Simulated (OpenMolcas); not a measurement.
# H2Te (hydrogen telluride): a chain of runs

Aim: a single-point energy (HF/ANO-RCC-MB), then the energy (CASSCF(6,5)/ANO-RCC-VTZP), then a single-point energy (CASPT2(6,5)/ANO-RCC-VTZP) of H2Te (hydrogen telluride). 

Program for the calculation: OpenMolcas 26.06.

## Step 1: The structure to begin with

H2Te: 3 atoms, total charge 0, spin state singlet. SMILES: `[TeH2]`. Geometry: relaxed at PBE0-D4/def2-TZVP.

Bond lengths: Te1–H2 1.656 Å, Te1–H3 1.656 Å. Angles: H2–Te1–H3 90.4°.

## Step 2: A single-point energy at HF/ANO-RCC-MB (DKH2) (run 1)

step1.inp reads:

```
&GATEWAY
 Coord
 3
 bohr
 Te     1.09415143    -0.87683292     0.48943907
 H      0.47564407     2.19057052     0.50285612
 H     -1.59039351    -1.43638083    -1.01723957
 Basis=ANO-RCC-MB
 Group=NoSym

&SEWARD

&SCF
 PrOrbitals=1 1
```

On the command line:

```console
$ export MOLCAS_MEM=1860
$ pymolcas step1.inp > step1.log
```

Log:

```text
--- Start Module: gateway ---

                                              &GATEWAY

                       available to each process: 1.9 GB of memory, 1 thread

++    Symmetry information:
      ---------------------

                    Character Table for C1

                             E
                    a        1  x, y, xy, Rz, z, xz, Ry, yz, Rx, I
--

++    Basis set information:
      ----------------------

      Basis set label: TE.ANO-RCC...5S4P2D.

      Electronic valence basis set:
      ------------------
      Associated Effective Charge  52.000000 au
      Associated Actual Charge     52.000000 au
      Nuclear Model: Point charge

      Shell  nPrim  nBasis  Cartesian Spherical Contaminant
         s      22       5        X
         p      19       4        X
         d      13       2                 X

      Basis set label: H.ANO-RCC...1S.

      Electronic valence basis set:
      ------------------
      Associated Effective Charge   1.000000 au
      Associated Actual Charge      1.000000 au
      Nuclear Model: Point charge

      Shell  nPrim  nBasis  Cartesian Spherical Contaminant
[... 93 lines left out ...]
      Nuclear repulsion energy =   33.46225176
[... 40 lines left out ...]
++ Convergence information
                                   SCF        iterations: Energy and convergence statistics
[... 14 lines left out ...]
       Convergence after   7 Iterations
[... 3 lines left out ...]
 *                                             SCF/KS-DFT Program, Final results                                             *
 *                                                       Final Results                                                       *
[... 100 lines left out ...]
++    Molecular properties:
      ---------------------

      Charge (e):
                      =   -0.0000
      Dipole Moment (debye):
      Origin of the operator (angstrom)=    0.5656   -0.4539    0.2530
                   X= -5.7333E-01               Y=  4.3530E-01               Z= -2.5920E-01           Total=  7.6510E-01
      Quadrupole Moment (debye*angstrom):
      Origin of the operator (angstrom)=    0.5656   -0.4539    0.2530
                  XX= -3.0890E+01              XY=  3.3671E-01              XZ=  1.4485E+00              YY= -2.9682E+01
                  YZ=  6.1327E-01              ZZ= -3.2665E+01
      In traceless form (debye*angstrom)
                  XX=  2.8329E-01              XY=  5.0507E-01              XZ=  2.1728E+00              YY=  2.0960E+00
                  YZ=  9.1990E-01              ZZ= -2.3793E+00
--

--- Stop Module: scf /rc=_RC_ALL_IS_WELL_ ---

.##################.
.# Happy landing! #.
.##################.

    Timing: Wall=2.17 User=1.74 System=0.43
```

Wall time 2.4 s (1 thread of Arm Neoverse V2, shared host); peak memory 0.41 GiB.

## Step 3: A single-point energy at CASSCF(6,5)/ANO-RCC-VTZP (DKH2, RICD fitting) (run 2)

step2.inp reads:

```
>>> EXPORT MOLCAS_PRINT=2

&GATEWAY
  Coord
  3
  bohr
  Te     1.09415143    -0.87683292     0.48943907
  H      0.47564407     2.19057052     0.50285612
  H     -1.59039351    -1.43638083    -1.01723957
  Basis = ANO-RCC-MB
  Group = NoSym

&SEWARD

&RASSCF
  FileOrb = $CurrDir/step1.ScfOrb
  Spin = 1
  Nactel = 6 0 0
  Inactive = 24
  Ras2 = 5
  OrbListing = Nothing
>>> COPY $Project.RunFile RUNFIL1
>>> COPY $Project.RasOrb INPORB

&GATEWAY
  Coord
  3
  bohr
  Te     1.09415143    -0.87683292     0.48943907
  H      0.47564407     2.19057052     0.50285612
  H     -1.59039351    -1.43638083    -1.01723957
  Basis = ANO-RCC-VTZP
  Group = NoSym
  RICD

&SEWARD
>>> COPY $Project.RunFile RUNFIL2

&EXPBAS

&RASSCF
  FileOrb = $Project.ExpOrb
  Spin = 1
  Nactel = 6 0 0
  Inactive = 24
  Ras2 = 5
  OrbListing = Nothing
  OrbAppear = Compact
```

On the command line:

```console
$ export MOLCAS_MEM=1860
$ pymolcas step2.inp > step2.log
```

Log:

```text
--- Start Module: gateway ---

                                              &GATEWAY

                       available to each process: 1.9 GB of memory, 1 thread

++    Symmetry information:
      ---------------------

                    Character Table for C1

                             E
                    a        1  x, y, xy, Rz, z, xz, Ry, yz, Rx, I
--

++    Basis set information:
      ----------------------

      Basis set label: TE.ANO-RCC...5S4P2D.

      Electronic valence basis set:
      ------------------
      Associated Effective Charge  52.000000 au
      Associated Actual Charge     52.000000 au
      Nuclear Model: Point charge

      Shell  nPrim  nBasis  Cartesian Spherical Contaminant
         s      22       5        X
         p      19       4        X
         d      13       2                 X

      Basis set label: H.ANO-RCC...1S.

      Electronic valence basis set:
      ------------------
      Associated Effective Charge   1.000000 au
      Associated Actual Charge      1.000000 au
      Nuclear Model: Point charge

      Shell  nPrim  nBasis  Cartesian Spherical Contaminant
[... 181 lines left out ...]
      Note: transformation to natural orbitals
[... 12 lines left out ...]
      Natural orbitals and occupation numbers for root  1
[... 20 lines left out ...]
      Final state energy(ies):
[... 99 lines left out ...]
      Natural orbitals for root   1 are written to the RASORB.1 file
[... 249 lines left out ...]
      Convergence after 15 iterations
[... 12 lines left out ...]
      conf/sym  11111     Coeff  Weight
[... 18 lines left out ...]
      RASSCF energy for state  1                  -6790.42559631
[... 42 lines left out ...]
      Dipole Moment (debye):
[... 63 lines left out ...]
--

      Average orbitals are written to the RASORB file
      Natural orbitals for root   1 are written to the RASORB.1 file
      Spin density orbitals for root   1 are written to the SPDORB.1 file

--- Stop Module: rasscf /rc=_RC_ALL_IS_WELL_ ---
--- Module rasscf spent 6 seconds ---

.##################.
.# Happy landing! #.
.##################.

    Timing: Wall=20.01 User=18.54 System=1.45
```

Run time: 20 s. Hardware: 1 thread of Arm Neoverse V2, shared host; peak memory 0.41 GiB.

## Step 4: The energy at CASPT2(6,5)/ANO-RCC-VTZP (DKH2, RICD fitting, ipea shift 0.25 Eh, pt2 variant SS) (run 3)

step3.inp reads:

```
&GATEWAY
Coord
3
bohr
Te     1.09415143    -0.87683292     0.48943907
H      0.47564407     2.19057052     0.50285612
H     -1.59039351    -1.43638083    -1.01723957
Basis = ANO-RCC-VTZP
Group = NoSym
RICD
&SEWARD
&RASSCF
FileOrb = $CurrDir/step2.RasOrb
Spin = 1
Nactel = 6 0 0
Inactive = 24
Ras2 = 5
OrbListing = Nothing
OrbAppear = Compact
&CASPT2
Imaginary = 0.2
```

On the command line:

```console
$ export MOLCAS_MEM=1860
$ pymolcas step3.inp > step3.log
```

Log, cut to the lines that bear on the results:

```text
--- Start Module: gateway ---
[...]
      printout of CI-coefficients larger than  0.05 for root  1
[... 9 lines left out ...]
      Natural orbitals and occupation numbers for root  1
[... 10 lines left out ...]
      RASSCF energy for state  1                  -6790.42559631
[... 13 lines left out ...]
      Von Neumann Entropy (Root   1) =  0.24558
[... 96 lines left out ...]
      Spin density orbitals for root   1 are written to the SPDORB.1 file
[...]
      Reference weight:           0.89625
[...]
::    CASPT2 Root  1     Total energy:  -6791.00070082
[...]
--- Stop Module: caspt2 /rc=_RC_ALL_IS_WELL_ ---
[...]
```

It took 16 s on 1 thread of Arm Neoverse V2, shared host; peak memory 0.37 GiB.

## Step 5: Summary of results

```
                                                       quantity           value
                             run 1, HF/ANO-RCC-MB: total energy  -6790.32927 Eh
                            run 1, HF/ANO-RCC-MB: dipole moment          0.77 D
                              run 1, HF/ANO-RCC-MB: HOMO energy        -9.62 eV
                              run 1, HF/ANO-RCC-MB: LUMO energy         4.64 eV
                            run 1, HF/ANO-RCC-MB: HOMO–LUMO gap        14.26 eV
                  run 2, CASSCF(6,5)/ANO-RCC-VTZP: total energy  -6790.42560 Eh
run 2, CASSCF(6,5)/ANO-RCC-VTZP: dipole moment (CASSCF density)          0.30 D
                  run 3, CASPT2(6,5)/ANO-RCC-VTZP: total energy  -6791.00070 Eh
run 3, CASPT2(6,5)/ANO-RCC-VTZP: dipole moment (CASSCF density)          0.30 D
```
